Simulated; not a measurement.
I need energies of removing a hydrogen of C₂H₄N₂Si, SMILES [SiH3]C1=NC=N1. Use the Python package of the program (0.2.0). Use (for the species named): Hartree-Fock, def2-TZVP basis, multiplicity 1.

```csv
atom,x (Å),y (Å),z (Å)
Si,-0.9584,0.1765,-1.1413
C,0.1482,-0.0225,0.2049
N,0.3854,0.6166,1.2790
C,1.4282,-0.3235,1.5398
N,1.0946,-0.9727,0.4491
H,-1.8365,1.4660,-1.0014
H,-0.2981,0.3541,-2.4682
H,-1.9324,-0.8899,-1.2981
H,2.0575,-0.4508,2.4192
```

The script, `bde_c2h4n2si.py`:
```python
# -*- coding: utf-8 -*-
import dft as az
from ase import Atoms


def single_point(molecule, charge=0, unpaired=0):
    calc = (
        molecule.calculation()
        .basis(gaussian="def2-TZVP")
        .functional("hf")
    )
    if charge:
        calc = calc.charge(charge)
    if unpaired:
        calc = calc.spin("collinear", total=unpaired)
    return calc.run(threads=1).report["free_energy_ev"]

def without(molecule, index):
    rest = az.Crystal.molecule()
    for i, site in enumerate(molecule.cartesian_sites):
        if i != index:
            rest = rest.atom(site.symbol, site.position_ang)
    return rest

atoms = Atoms(["Si", "C", "N", "C", "N", "H", "H", "H", "H"], positions=[
    (-0.9584, 0.1765, -1.1413),
    (0.1482, -0.0225, 0.2049),
    (0.3854, 0.6166, 1.279),
    (1.4282, -0.3235, 1.5398),
    (1.0946, -0.9727, 0.4491),
    (-1.8365, 1.466, -1.0014),
    (-0.2981, 0.3541, -2.4682),
    (-1.9324, -0.8899, -1.2981),
    (2.0575, -0.4508, 2.4192),
])
mol = az.Crystal.molecule_from_ase(atoms)

whole = single_point(mol, 0)
hydrogen = single_point(az.Crystal.molecule().atom("H", (0, 0, 0)), 0, 1)
print(f"E(molecule) = {whole:.5f} eV, E(H) = {hydrogen:.5f} eV")
for index in [7, 8]:
    radical = single_point(without(mol, index), 0, 1)
    print(f"H{index}: homolysis {23.060548 * (radical + hydrogen - whole):.1f} kcal/mol")
```

```console
$ python bde_c2h4n2si.py
E(molecule) = -12946.71457 eV, E(H) = -13.60052 eV
H7: homolysis 40.3 kcal/mol
H8: homolysis 64.5 kcal/mol
```

What to keep in mind:
- The settings weren't tested for convergence.
- The geometry is a force-field or estimated start, not a minimum of this method, and the basis set is short of its limit. All parts are taken at fixed geometry, without zero-point energy.
- The expectation value of S² is noticeably off S(S+1) in at least one run, so that state is spin-contaminated.
- Hartree-Fock leaves correlation out, so bond, atomisation and ionisation energies come out well too low.
- Wall time of the script: 70 s on 1 thread of Arm Neoverse V2 (shared host), peak memory 0.68 GiB.

(A comment or docstring line of the script was reworded after the run, the code is as it ran; lines on the test bed's own set-up are left out of the output.)
